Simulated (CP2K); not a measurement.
# HF/STO-3G run of CH3I (methyl iodide), part 2 of 2

CP2K 2026.2. The steps go on from the part before.

## Step 3: The doublet anion, same level

run.inp reads:

```
&GLOBAL
  PROJECT run
  RUN_TYPE ENERGY
  PRINT_LEVEL MEDIUM
&END GLOBAL

&FORCE_EVAL
  METHOD Quickstep
  &DFT
    BASIS_SET_FILE_NAME ./sto_3g.basis
    POTENTIAL_FILE_NAME POTENTIAL
    CHARGE -1
    MULTIPLICITY 2
    UNRESTRICTED_KOHN_SHAM T
    &QS
      METHOD GAPW
      EPS_DEFAULT 1.0E-10
    &END QS
    # plane-wave cutoff in Ry
    &MGRID
      CUTOFF 280
      REL_CUTOFF 50
      NGRIDS 4
    &END MGRID
    # isolated system
    &POISSON
      PERIODIC NONE
      POISSON_SOLVER WAVELET
    &END POISSON
    &SCF
      SCF_GUESS ATOMIC
      EPS_SCF 1.0E-06
      MAX_SCF 30
      &OT ON
        MINIMIZER DIIS
        PRECONDITIONER FULL_ALL
      &END OT
      &OUTER_SCF
        EPS_SCF 1.0E-06
        MAX_SCF 10
      &END OUTER_SCF
    &END SCF
    &XC
      &XC_FUNCTIONAL NONE
      &END XC_FUNCTIONAL
      &HF
        FRACTION 1
        &SCREENING
          EPS_SCHWARZ 1.0E-10
          SCREEN_ON_INITIAL_P F
        &END SCREENING
        &INTERACTION_POTENTIAL
          POTENTIAL_TYPE COULOMB
        &END INTERACTION_POTENTIAL
        &MEMORY
          MAX_MEMORY 1050
        &END MEMORY
      &END HF
    &END XC
    &PRINT
      &MOMENTS
        PERIODIC F
        REFERENCE COM
        MAX_MOMENT 1
      &END MOMENTS
      &MO_CUBES
        NLUMO 1
        NHOMO -1
        WRITE_CUBE F
      &END MO_CUBES
      &LOWDIN ON
      &END LOWDIN
      &HIRSHFELD OFF
      &END HIRSHFELD
    &END PRINT
  &END DFT
  &SUBSYS
    &CELL
      ABC [angstrom] 12.4 12.4 12.4
      PERIODIC NONE
    &END CELL
    &COORD
      SCALED T
      C    0.50594879   0.46798387   0.51831331
      I    0.53918750   0.59063387   0.40285847
      H    0.57084798   0.40936613   0.51430202
      H    0.50238992   0.50589919   0.59714153
      H    0.42915202   0.43165403   0.49718508
    &END COORD
    &KIND C
      BASIS_SET STO-3G
      POTENTIAL ALL
      LEBEDEV_GRID 194
      RADIAL_GRID 100
    &END KIND
    &KIND I
      BASIS_SET STO-3G
      POTENTIAL ALL
      LEBEDEV_GRID 194
      RADIAL_GRID 100
    &END KIND
    &KIND H
      BASIS_SET STO-3G
      POTENTIAL ALL
      LEBEDEV_GRID 194
      RADIAL_GRID 100
    &END KIND
  &END SUBSYS
&END FORCE_EVAL
```

On the command line:

```bash
$ OMP_NUM_THREADS=1 cp2k.psmp -i run.inp > run.out 2>&1
```

The program printed:

```text
CP2K| version string:                                       CP2K version 2026.2
 CP2K| Input file name                                                   run.inp

 GLOBAL| Basis set file name                                      ./sto_3g.basis
 GLOBAL| Potential file name                                           POTENTIAL
 GLOBAL| Coordinate file name                                      __STD_INPUT__
 GLOBAL| Method name                                                        CP2K
 GLOBAL| Project name                                                        run
 GLOBAL| Run type                                                         ENERGY
 GLOBAL| FFT library                                                       FFTW3
 GLOBAL| Diagonalization library                                       ScaLAPACK
 GLOBAL| Global print level                                               MEDIUM
 GLOBAL| Total number of message passing processes                             1
 GLOBAL| Number of threads for this process                                    1
 GLOBAL| CPU model name                                                  UNKNOWN

 CELL| Volume [angstrom^3]:                                          1906.624000
 CELL| Vector a [angstrom]:      12.400     0.000     0.000   |a| =    12.400000
 CELL| Vector b [angstrom]:       0.000    12.400     0.000   |b| =    12.400000
 CELL| Vector c [angstrom]:       0.000     0.000    12.400   |c| =    12.400000
 CELL| Angle (b,c), alpha [degree]:                                    90.000000
 CELL| Angle (a,c), beta  [degree]:                                    90.000000
 CELL| Angle (a,b), gamma [degree]:                                    90.000000
 CELL| Numerically orthorhombic:                                             YES
 CELL| Periodicity                                                          NONE

 GENERATE|  Preliminary Number of Bonds generated:                             0
 GENERATE|  Achieved consistency in connectivity generation.

 DFT| Spin unrestricted (spin-polarized) Kohn-Sham calculation               UKS
 DFT| Multiplicity                                                             2
 DFT| Number of spin states                                                    2
 DFT| Charge                                                                  -1
 DFT| Self-interaction correction (SIC)                                       NO
 DFT| Cutoffs: density                                              1.000000E-10
 DFT|          gradient                                             1.000000E-10
 DFT|          tau                                                  1.000000E-10
 DFT|          cutoff_smoothing_range                               0.000000E+00
 DFT| XC density smoothing                                                  NONE
 DFT| XC derivatives                                                          PW

 FUNCTIONAL| NO EXCHANGE-CORRELATION FUNCTIONAL USED.

 QS| Method:                                                                GAPW
 QS| Density plane wave grid type                        NON-SPHERICAL FULLSPACE
 QS| Number of grid levels:                                                    4
 QS| Density cutoff [a.u.]:                                                140.0
 QS| Multi grid cutoff [a.u.]: 1) grid level                               140.0
 QS|                           2) grid level                                46.7
 QS|                           3) grid level                                15.6
 QS|                           4) grid level                                 5.2
 QS| Grid level progression factor:                                          3.0
 QS| Relative density cutoff [a.u.]:                                        25.0
 QS| Interaction thresholds: eps_pgf_orb:                                1.0E-05
 QS|                         eps_filter_matrix:                          0.0E+00
 QS|                         eps_core_charge:                            1.0E-12
 QS|                         eps_rho_gspace:                             1.0E-10
 QS|                         eps_rho_rspace:                             1.0E-10
 QS|                         eps_gvg_rspace:                             1.0E-05
 QS|                         eps_ppl:                                    1.0E-02
 QS|                         eps_ppnl:                                   1.0E-07
 QS| GAPW|      One center basis from orbital basis primitives
 QS| GAPW|                   eps_fit:                                    1.0E-04
 QS| GAPW|                   eps_iso:                                    1.0E-12
 QS| GAPW|                   eps_svd:                                    1.0E-08
 QS| GAPW|                   eps_cpc:                                    1.0E-10
 QS| GAPW|   atom-r-grid: quadrature:                                     GC_LOG
 QS| GAPW|      atom-s-grid:  max l :                                          4
 QS| GAPW|      max_l_rho0 :                                                   2
 QS| GAPW|      At least one kind is NOT PAW, i.e. it has only soft AO
 QS| GAPW|      The NOT PAW atoms are treated fully GPW

 ATOMIC KIND INFORMATION

  1. Atomic kind: C                                     Number of atoms:       1

     Orbital Basis Set                                                    STO-3G

       Number of orbital shell sets:                                           2
       Number of orbital shells:                                               3
[... 194 lines left out ...]
  Step     Update method      Time    Convergence         Total energy    Change
[... 19 lines left out ...]
  Core Hamiltonian energy:                                  -5956.46848661541208
  Hartree energy:                                             406.35328313752041
  Exchange-correlation energy:                                  0.00000000000000
  Hartree-Fock Exchange energy:                              -181.14213972283557
[... 4 lines left out ...]
  Total energy:                                             -6889.36716340993280
[... 1 line left out ...]
  outer SCF iter =    1 RMS gradient =   0.21E-02 energy =      -6889.3671634099
[... 12 lines left out ...]
  Step     Update method      Time    Convergence         Total energy    Change
[... 7 lines left out ...]
  *** SCF run converged in    14 steps ***

  Electronic density on regular grids:        -36.4932876273       26.5067123727
  Core density on regular grids:                2.9999999999      -59.0000000001
  Hard and soft densities (Lebedev):          -62.1106463414      -35.6039338245
  Total Rho_soft + Rho1_hard - Rho1_soft      -63.0000001441
  Total charge density (r-space):             -60.0000001442
  Total Rho_soft + Rho0_soft (g-space):        -1.0000002561

  Overlap energy of the core charge distribution:               0.00000295632832
  Self energy of the core charge distribution:              -1618.15270868130710
  Core Hamiltonian energy:                                  -5956.73832116833000
  Hartree energy:                                             406.42216330088706
  Exchange-correlation energy:                                  0.00000000000000
  Hartree-Fock Exchange energy:                              -181.16182981643374

  GAPW| Exc from hard and soft atomic rho1:                     0.00000000000000
  GAPW| local Eh = 1 center integrals:                        460.06237385211915

  Total energy:                                             -6889.56831955673624

  outer SCF iter =    2 RMS gradient =   0.36E-06 energy =      -6889.5683195567
  outer SCF loop converged in   2 iterations or   44 steps

  Integrated spin density:                                          0.9999998555
  Integrated absolute spin density:                                 1.1945264165
  Ideal and single determinant S**2 :                    0.750000       0.756087

 !-----------------------------------------------------------------------------!
                     Mulliken Population Analysis

 #  Atom  Element  Kind  Atomic population (alpha,beta) Net charge  Spin moment
       1     C        1         3.535374     2.718830    -0.254204     0.816544
       2     I        2        26.996799    26.638447    -0.635246     0.358352
       3     H        3         0.489276     0.547573    -0.036848    -0.058297
       4     H        3         0.489273     0.547579    -0.036851    -0.058306
       5     H        3         0.489279     0.547572    -0.036850    -0.058293
 # Total charge and spin       32.000000    31.000000    -1.000000     1.000000

 !-----------------------------------------------------------------------------!

 LOWDIN POPULATION ANALYSIS

 #  Atom  Element  Kind  Atomic population (alpha,beta) Net charge  Spin moment
       1     C        1         3.504601     2.750119    -0.254721     0.754482
       2     I        2        26.995789    26.618091    -0.613881     0.377698
       3     H        3         0.499870     0.543928    -0.043798    -0.044058
       4     H        3         0.499867     0.543933    -0.043801    -0.044066
       5     H        3         0.499872     0.543928    -0.043800    -0.044055
 # Total charge and spin       32.000000    31.000000    -1.000000     1.000000

 ELECTRIC/MAGNETIC MOMENTS
  Reference Point [Bohr]             12.54949550     13.52617749      9.73552011
  Charges
    Electronic=    -63.00000000    Core=    62.00000000    Total=    -1.00000000
  Dipoles are based on the traditional operator.
  Dipole moment [Debye]
    X=  0.2757121E+00 Y=  0.1017327E+01 Z= -0.9576524E+00  Total=      1.4241033

  Eigenvalues of the occupied subspace spin            1
 ---------------------------------------------
   -1163.99880745   -176.74276068   -168.02477388   -168.02391913
    -168.02391665    -35.19522371    -32.13186455    -32.12952919
     -32.12950942    -22.94689595    -22.94639941    -22.94638692
[... 4 lines of this table left out ...]
      -0.15245525      0.02623707      0.02623830      0.24512052
 Fermi Energy [eV] :    6.670068

  Eigenvalues of the occupied subspace spin            2
 ---------------------------------------------
   -1163.99812191   -176.74210768   -168.02366975   -168.02366728
    -168.02331045    -35.19401193    -32.12940885    -32.12899072
     -32.12897050    -22.94581045    -22.94568229    -22.94566963
[... 4 lines of this table left out ...]
      -0.02699736      0.04390180      0.04390307
 Fermi Energy [eV] :    1.194663

  Using OT eigensolver for additional unoccupied orbitals spin            1
  Lowest Eigenvalues of the unoccupied subspace spin            1
 -----------------------------------------------------
 OT| Eigensolver reached convergence in 17 iterations
       0.97462191

  Using OT eigensolver for additional unoccupied orbitals spin            2
  Lowest Eigenvalues of the unoccupied subspace spin            2
 -----------------------------------------------------
 OT| Eigensolver reached convergence in 15 iterations
       0.73254755

 HOMO - LUMO gap [eV] :   19.850743
 HOMO - LUMO gap [eV] :   18.738969

 ENERGY| Total FORCE_EVAL ( QS ) energy [hartree]          -6889.568319556736242

 MEMORY| Estimated peak process memory [MiB]                                 764

 -------------------------------------------------------------------------------
 ----                             MULTIGRID INFO                            ----
 -------------------------------------------------------------------------------
 count for grid        1:           7591          cutoff [a.u.]          140.00
 count for grid        2:            689          cutoff [a.u.]           46.67
 count for grid        3:            184          cutoff [a.u.]           15.56
 count for grid        4:             12          cutoff [a.u.]            5.19
 total gridlevel count  :           8476

 -------------------------------------------------------------------------------
 -                                                                             -
 -                                T I M I N G                                  -
 -                                                                             -
 -------------------------------------------------------------------------------
 SUBROUTINE                       CALLS  ASD         SELF TIME        TOTAL TIME
                                MAXIMUM       AVERAGE  MAXIMUM  AVERAGE  MAXIMUM
 CP2K                                 1  1.0    0.026    0.026   52.353   52.353
 qs_energies                          1  2.0    0.000    0.000   51.818   51.818
 scf_env_do_scf                       1  3.0    0.000    0.000   51.170   51.170
 scf_env_do_scf_inner_loop           44  4.0    0.003    0.003   47.515   47.515
 qs_ks_update_qs_env                 46  5.0    0.000    0.000   37.109   37.109
 rebuild_ks_matrix                   44  6.0    0.000    0.000   37.106   37.106
 qs_ks_build_kohn_sham_matrix        44  7.0    0.007    0.007   37.106   37.106
 fft_wrap_pw1pw2                    979  9.3    0.014    0.014   31.093   31.093
 fft_wrap_pw1pw2_140                445 10.0    0.584    0.584   28.725   28.725
 pw_poisson_solve                    44  8.0    2.071    2.071   19.443   19.443
 fft3d_s                            980 11.2   17.492   17.492   17.499   17.499
 qs_rho_update_rho_low               45  5.0    0.001    0.001   13.711   13.711
 calculate_rho_elec                  90  6.0    0.549    0.549   13.684   13.684
 density_rs2pw                       90  7.0    0.005    0.005   12.725   12.725
 pw_gather_s                        537 10.7   10.713   10.713   10.713   10.713
 -------------------------------------------------------------------------------

 -------------------------------------------------------------------------------
```

It took 53 s on 1 thread of Arm Neoverse V1, shared host; peak memory 0.79 GiB.

## Step 4: Summary of results

What follows sums up all 2 parts.

Level: HF/STO-3G.

| quantity | value |
| --- | --- |
| singlet CH3I: total energy | -6889.83988 Eh |
| singlet CH3I: dipole moment | 1.81 D |
| singlet CH3I: HOMO energy | -7.40 eV |
| singlet CH3I: LUMO energy | 8.35 eV |
| singlet CH3I: HOMO–LUMO gap | 15.75 eV |
| doublet anion: total energy | -6889.56832 Eh |
| doublet anion: HOMO energy (highest over α and β) | 6.67 eV |
| doublet anion: LUMO energy (lowest over α and β) | 19.93 eV |
| doublet anion: ⟨S²⟩ | 0.756 |
| vertical electron affinity (to the doublet anion) | -7.390 eV |

What this shows: The anion lies 7.39 eV (713 kJ/mol) above the neutral: the electron isn't bound at this level, and such a value depends on the basis. Without diffuse functions anions come out too high. Hartree–Fock misses the correlation that binds many anions. In a minimal basis such a difference can be off by several eV, whatever the method. Relativity is left out (singlet CH3I) although the molecule holds a heavy atom. The HOMO (doublet anion) lies at positive energy, 6.67 eV: the electron is unbound at this level or held by a compact basis; values depend on the basis. Relativity is left out (doublet anion) although the molecule holds a heavy atom.
